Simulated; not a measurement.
Working through energies of removing a hydrogen of C₂H₆SSi₂, SMILES C=C1[SiH2][SiH2]S1

Computed with an electronic-structure code through its Python package.

Run as a notebook:

In [1]:
```python
import dft as az
```

In [2]:
```python
BASIS_SET = "def2-TZVP"
FUNCTIONAL = "pbe0"
DISPERSION = "d4"


def energy_of(molecule, charge=0, unpaired=0):
    calc = molecule.calculation().basis(gaussian=BASIS_SET).functional(FUNCTIONAL, dispersion=DISPERSION)
    if charge:
        calc = calc.charge(charge)
    if unpaired:
        calc = calc.spin("collinear", total=unpaired)
    return calc.run().report["free_energy_ev"]
```

In [3]:
```python
GEOMETRY = """
C    -0.68710    1.93790    0.48430
C    -0.48730    0.74330    0.02100
Si    0.15800   -0.79850    0.88930
Si    0.76510   -1.37480   -1.18350
S    -0.76190    0.13370   -1.63290
H    -0.54420    2.27220    1.50350
H    -1.11590    2.74140   -0.18760
H    -0.84890   -1.54610    1.58730
H     1.33780   -0.46180    1.84690
H     2.03320   -0.98670   -1.67200
H     0.21650   -2.71760   -1.63560
"""

def without(molecule, index):
    rest = az.Crystal.molecule()
    for i, site in enumerate(molecule.cartesian_sites):
        if i != index:
            rest = rest.atom(site.symbol, site.position_ang)
    return rest
```

In [4]:
```python
mol = az.Crystal.molecule()
for line in GEOMETRY.strip().splitlines():
    symbol, *xyz = line.split()
    mol = mol.atom(symbol, [float(v) for v in xyz])
```

In [5]:
```python
whole = energy_of(mol, 0)
hydrogen = energy_of(az.Crystal.molecule().atom("H", (0, 0, 0)), 0, 1)
print(f"E(molecule) = {whole:.5f} eV, E(H) = {hydrogen:.5f} eV")
for index in [6, 8, 10]:
    radical = energy_of(without(mol, index), 0, 1)
    print(f"H{index}: homolysis {23.060548 * (radical + hydrogen - whole):.1f} kcal/mol")
```
```text
E(molecule) = -28750.50344 eV, E(H) = -13.63389 eV
H6: homolysis 110.6 kcal/mol
H8: homolysis 87.0 kcal/mol
H10: homolysis 87.0 kcal/mol
```

Reading the output:
- Total energies depend on the basis set; only differences at equal settings carry meaning.
- The geometry is a force-field or estimated start, not a minimum of this method, and the basis set is short of its limit. All parts are taken at fixed geometry, without zero-point energy.
- Run time: 86 s on 1 thread of Arm Neoverse V1, with other jobs on the host, peak memory 0.71 GiB.
